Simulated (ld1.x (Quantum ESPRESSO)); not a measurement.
# Lu: generating and testing a PAW potential

Do these settings give a usable potential? It is generated, then checked for transferability, scattering, ghosts and hardness.

Method: ld1.x (Quantum ESPRESSO) 7.5, PBEsol, scalar-relativistic.

## 1. Settings

Typed settings, in words:

```json
{"element": "lutetium (Lu, Z = 71)", "type": "PAW", "frozen core": "[Kr] 4d10", "valence charge": "25", "reference configuration": "4f14 5s2 5p6 5d1 6s1.5 6p0.5", "partial waves": "5s (bound): rcut 2.15, rcutus 2.40 bohr; 6s (bound): rcut 2.15, rcutus 2.40 bohr; 5p (bound): rcut 2.35, rcutus 2.55 bohr; 6p (bound): rcut 2.35, rcutus 2.55 bohr; 5d (bound): rcut 1.65, rcutus 2.25 bohr; 5d channel at 0.35 Ry: rcut 1.65, rcutus 2.25 bohr; 4f (bound): rcut 0.85, rcutus 0.95 bohr; 4f channel at -0.25 Ry: rcut 0.85, rcutus 0.95 bohr", "local potential": "all-electron potential smoothed inside 0.80 bohr (lloc = -1)", "core correction": "a·sin(br)/r model core, default radius (core density twice the valence density)", "augmentation charge": "PSQ, inside the norm-conserving radii"}
```

The nodes and maxima of the atom's own shells, from an earlier all-electron run, set the scale for the radii.

All-electron outer shells of the reference configuration (PBEsol, scalar-relativistic, ld1.x):

```tsv
shell	level (eV)	outermost node (bohr)	outermost maximum (bohr)
4p	-358.56	0.25	0.47
4d	-192.51	0.23	0.48
5s	-61.84	0.57	1.04
5p	-32.43	0.61	1.19
4f	-10.40	–	0.47
6s	-5.12	1.41	3.04
5d	-2.33	0.68	1.82
6p	-1.67	1.73	4.21
```

## 2. Generation

The input, Lu.in:

```
 &input
   title='Lu', zed=71., rel=1, dft='PBESOL', iswitch=3,
   config='[Xe] 4f14 5d1 6s1.5 6p0.5',
   nld=4, rlderiv=2.75, eminld=-7.0, emaxld=5.0, deld=0.02
 /
 &inputp
   pseudotype=3, lpaw=.true., tm=.true., lloc=-1, rcloc=0.80,
   nlcc=.true.,
   which_augfun='PSQ', rmatch_augfun_nc=.true.,
   file_pseudopw='Lu.UPF', file_wfcaegen='ae.wfc', file_wfcncgen='nc.wfc', file_beta='beta', file_chi='chi', file_wfcusgen='us.wfc'
 /
8
5S  1  0   2.00   0.00  2.15  2.40  0.0
6S  2  0   1.50   0.00  2.15  2.40  0.0
5P  2  1   6.00   0.00  2.35  2.55  0.0
6P  3  1   0.50   0.00  2.35  2.55  0.0
5D  3  2   1.00   0.00  1.65  2.25  0.0
5D  3  2   0.00   0.35  1.65  2.25  0.0
4F  4  3  14.00   0.00  0.85  0.95  0.0
4F  4  3   0.00  -0.25  0.85  0.95  0.0
 &test
   configts(1)='4f14 5s2 5p6 5d1 6s1.5 6p0.5'
 /
```

On the command line:

```console
ld1.x < Lu.in > Lu.out
```

The output, Lu.out (without the banner and most projector matrices):

```text
     Program LD1 v.7.5
     --------------------------- All-electron run ----------------------------

     Lu
     scalar relativistic calculation

     atomic number is 71.00
     dft =PBESOL   lsd =0 sic =0 latt =0  beta=0.20 tr2=1.0E-14
     Exchange-correlation= PBESOL
                           (   1   4  10   8   0   0   0)
     mesh =1271 r(mesh) = 100.71756 a.u. xmin = -7.00 dx = 0.01250
     1 Ry =  13.60569312 eV, c = 137.03599908

     n l     nl                  e(Ry)          e(Ha)          e(eV)
     1 0     1S 1( 2.00)     -4646.8114     -2323.4057    -63223.0900
     2 0     2S 1( 2.00)      -791.0633      -395.5316    -10762.9643
     2 1     2P 1( 6.00)      -695.9718      -347.9859     -9469.1790
     3 0     3S 1( 2.00)      -179.2978       -89.6489     -2439.4713
     3 1     3P 1( 6.00)      -150.7683       -75.3841     -2051.3069
     4 0     4S 1( 2.00)       -35.7149       -17.8574      -485.9258
     4 1     4P 1( 6.00)       -26.3536       -13.1768      -358.5586
     3 2     3D 1(10.00)      -116.5180       -58.2590     -1585.3083
     5 0     5S 1( 2.00)        -4.5452        -2.2726       -61.8412
     5 1     5P 1( 6.00)        -2.3835        -1.1918       -32.4294
     4 2     4D 1(10.00)       -14.1492        -7.0746      -192.5098
     4 3     4F 1(14.00)        -0.7643        -0.3822       -10.3991
     5 2     5D 1( 1.00)        -0.1715        -0.0857        -2.3330
     6 0     6S 1( 1.50)        -0.3762        -0.1881        -5.1178
     6 1     6P 1( 0.50)        -0.1226        -0.0613        -1.6676

     final scf error:  2.6E-15 reached in  38 iterations

     Etot =  -29117.644725 Ry,  -14558.822362 Ha, -396165.738588 eV

     Ekin =   31818.464481 Ry,   15909.232240 Ha,  432912.263373 eV
     Encl =  -71763.905826 Ry,  -35881.952913 Ha, -976397.679974 eV
     Eh   =   11419.097976 Ry,    5709.548988 Ha,  155364.742797 eV
     Exc  =    -591.301355 Ry,    -295.650678 Ha,   -8045.064785 eV

     normalization and overlap integrals

     s(1S/1S) =  1.000000  <r> =   0.0193  <r2> =    0.0005  r(max) =   0.0121
     s(2S/2S) =  1.000000  <r> =   0.0818  <r2> =    0.0079  r(max) =   0.0689
     s(2P/2P) =  1.000000  <r> =   0.0729  <r2> =    0.0065  r(max) =   0.0564
     s(3S/3S) =  1.000000  <r> =   0.2127  <r2> =    0.0517  r(max) =   0.1969
     s(3P/3P) =  1.000000  <r> =   0.2124  <r2> =    0.0523  r(max) =   0.1920
     s(4S/4S) =  1.000000  <r> =   0.4780  <r2> =    0.2581  r(max) =   0.4437
     s(4P/4P) =  1.000000  <r> =   0.5080  <r2> =    0.2937  r(max) =   0.4664
     s(3D/3D) =  1.000000  <r> =   0.1925  <r2> =    0.0435  r(max) =   0.1572
     s(5S/5S) =  1.000000  <r> =   1.1709  <r2> =    1.5447  r(max) =   1.0380
     s(5P/5P) =  1.000000  <r> =   1.3936  <r2> =    2.2144  r(max) =   1.1910
     s(4D/4D) =  1.000000  <r> =   0.5477  <r2> =    0.3483  r(max) =   0.4782
     s(4F/4F) =  1.000000  <r> =   0.7243  <r2> =    0.6999  r(max) =   0.4664
     s(5D/5D) =  1.000000  <r> =   2.8067  <r2> =   10.0003  r(max) =   1.8218
     s(6S/6S) =  1.000000  <r> =   3.5949  <r2> =   14.7259  r(max) =   3.0414
     s(6P/6P) =  1.000000  <r> =   5.1958  <r2> =   31.2956  r(max) =   4.2094

     ------------------------ End of All-electron run ------------------------

     --------------------- Generating PAW atomic setup --------------------

      Generating local potential from pseudized AE potential:
      Matching radius rcloc =   0.8000

      Local pseudo, rcloc= 0.808 Estimated cut-off energy=    37.94 Ry

      Computing core charge for nlcc:

       r > 0.57 : true rho core
       r < 0.57 : rho core = a sin(br)/r    a= 101.91  b=   4.31

      Integrated core pseudo-charge :  20.63
      Wfc-us  5S rcutus= 2.429  Estimated cut-off energy=     9.92 Ry
      Wfc-us  6S rcutus= 2.429  Estimated cut-off energy=    20.22 Ry
      Wfc-us  5P rcutus= 2.553  Estimated cut-off energy=    13.39 Ry
      Wfc-us  6P rcutus= 2.553  Estimated cut-off energy=    25.15 Ry
      Wfc-us  5D rcutus= 2.253  Estimated cut-off energy=    22.18 Ry
      Wfc-us  5D rcutus= 2.253  Estimated cut-off energy=    23.81 Ry
      Wfc-us  4F rcutus= 0.939  Estimated cut-off energy=   178.93 Ry
      Wfc-us  4F rcutus= 0.939  Estimated cut-off energy=   182.67 Ry

     Required augmentation: PSQ   radius:    2.550000

     Q pseudized with Bessel functions
     Expected ecutrho=     947.6292 due to l1=  3   l2=  3

     Estimated PAW energy =-1070.866958 Ryd

     The PAW screened D coefficients
     7.09442    12.78957     0.00000     0.00000     0.00000     0.00000
     0.00000     0.00000
    12.78957    15.84085     0.00000     0.00000     0.00000     0.00000
     0.00000     0.00000
     0.00000     0.00000     0.22441     2.25379     0.00000     0.00000
     0.00000     0.00000
     0.00000     0.00000     2.25379     2.36246     0.00000     0.00000
     0.00000     0.00000
     0.00000     0.00000     0.00000     0.00000     0.27376     0.24120
     0.00000     0.00000
     0.00000     0.00000     0.00000     0.00000     0.24120     0.21508
     0.00000     0.00000
     0.00000     0.00000     0.00000     0.00000     0.00000     0.00000
    -3.59957    -2.00920
     0.00000     0.00000     0.00000     0.00000     0.00000     0.00000
    -2.00920    -1.11869

     The PAW descreened D coefficients (US)
    14.35564     5.08140     0.00000     0.00000     0.00000     0.00000
     0.00000     0.00000
     5.08140    -2.23294     0.00000     0.00000     0.00000     0.00000
     0.00000     0.00000
     0.00000     0.00000     1.13801    -0.85568     0.00000     0.00000
     0.00000     0.00000
     0.00000     0.00000    -0.85568    -4.73049     0.00000     0.00000
     0.00000     0.00000
     0.00000     0.00000     0.00000     0.00000   -14.55462    -0.93789
     0.00000     0.00000
     0.00000     0.00000     0.00000     0.00000    -0.93789    -0.38778
     0.00000     0.00000
     0.00000     0.00000     0.00000     0.00000     0.00000     0.00000
    33.35148    17.85023
     0.00000     0.00000     0.00000     0.00000     0.00000     0.00000
    17.85023    10.51268

     ------------------- End of pseudopotential generation -------------------

     [... the all-electron block is printed once more ...]


     Computing logarithmic derivative in   2.73489
     Computing logarithmic derivative in   2.73489
     Computing the partial wave expansion
     R is outside the sphere for l=    0 j= 0.00
     R is outside the sphere for l=    0 j= 0.00
     R is outside the sphere for l=    1 j= 0.00
     R is outside the sphere for l=    1 j= 0.00
     R is outside the sphere for l=    2 j= 0.00
     R is outside the sphere for l=    2 j= 0.00
     R is outside the sphere for l=    3 j= 0.00
     R is outside the sphere for l=    3 j= 0.00

     ---------------------- Testing the pseudopotential ----------------------

     Lu
     scalar relativistic calculation

     atomic number is 71.00   valence charge is 25.00
     dft = SLA  PW   PSX  PSC   lsd =0 sic =0 latt =0  beta=0.20 tr2=1.0E-14
     mesh =1271 r(mesh) = 100.71756 xmin = -7.00 dx = 0.01250

     n l     nl             e AE (Ry)        e PS (Ry)    De AE-PS (Ry)
     4 3     4F   1(14.00)       -0.76432       -0.76429       -0.00003
     1 0     5S   1( 2.00)       -4.54524       -4.54525        0.00000
     2 1     5P   1( 6.00)       -2.38351       -2.38352        0.00000
     3 2     5D   1( 1.00)       -0.17147       -0.17147       -0.00000
     2 0     6S   1( 1.50)       -0.37615       -0.37615       -0.00000
     3 1     6P   1( 0.50)       -0.12257       -0.12256       -0.00000

     eps = 4.5E-15  iter = 12

     Etot =  -29117.644725 Ry,  -14558.822362 Ha, -396165.738588 eV
     Etotps = -1070.866798 Ry,    -535.433399 Ha,  -14569.885028 eV

     Ekin =     984.739736 Ry,     492.369868 Ha,   13398.066651 eV
     Encl =   -1992.202649 Ry,    -996.101324 Ha,  -27105.297876 eV
     Ehrt =     527.897531 Ry,     263.948766 Ha,    7182.411812 eV
     Ecxc =    -591.301416 Ry,    -295.650708 Ha,   -8045.065614 eV
     (Ecc =     -74.200061 Ry,     -37.100031 Ha,   -1009.543260 eV)

     ---------------------- End of pseudopotential test ----------------------
```

It took 4.1 s on 1 thread of Neoverse-V2, shared host. (Generation and the later configuration tests together.)

All-electron and pseudo partial waves u(r) = r·R(r), from the program's wave files:

```
r (bohr)    5d AE   5d PS    6s AE    6s PS
   0.128   0.1567  0.0012   0.0901   0.2543
   0.255  -0.0681  0.0091  -0.0335   0.4844
   0.382  -0.2352  0.0293  -0.1661   0.6726
   0.510  -0.1983  0.0655  -0.0582   0.8048
   0.638  -0.0584  0.1184   0.1111   0.8709
   0.765   0.1009  0.1851   0.2289   0.8695
   0.893   0.2457  0.2622   0.2727   0.8060
   1.020   0.3622  0.3423   0.2533   0.6922
   1.148   0.4518  0.4199   0.1909   0.5415
   1.275   0.5161  0.4878   0.1047   0.3723
   1.402   0.5603  0.5422   0.0082   0.1994
   1.530   0.5887  0.5810  -0.0900   0.0349
   1.658   0.6043  0.6037  -0.1829  -0.1104
   1.785   0.6103  0.6126  -0.2666  -0.2305
   1.912   0.6092  0.6114  -0.3401  -0.3260
   2.040   0.6028  0.6037  -0.4033  -0.3998
   2.168   0.5926  0.5927  -0.4558  -0.4557
   2.295   0.5798  0.5798  -0.4980  -0.4981
   2.422   0.5653  0.5653  -0.5312  -0.5313
   2.550   0.5495  0.5495  -0.5566  -0.5566
   2.678   0.5330  0.5330  -0.5746  -0.5746
   2.805   0.5162  0.5162  -0.5862  -0.5862
   2.932   0.4992  0.4992  -0.5923  -0.5923
   3.060   0.4820  0.4820  -0.5936  -0.5936
   3.188   0.4649  0.4649  -0.5907  -0.5907
   3.315   0.4480  0.4480  -0.5843  -0.5843
```

(Part 1 of 2 ends here.)
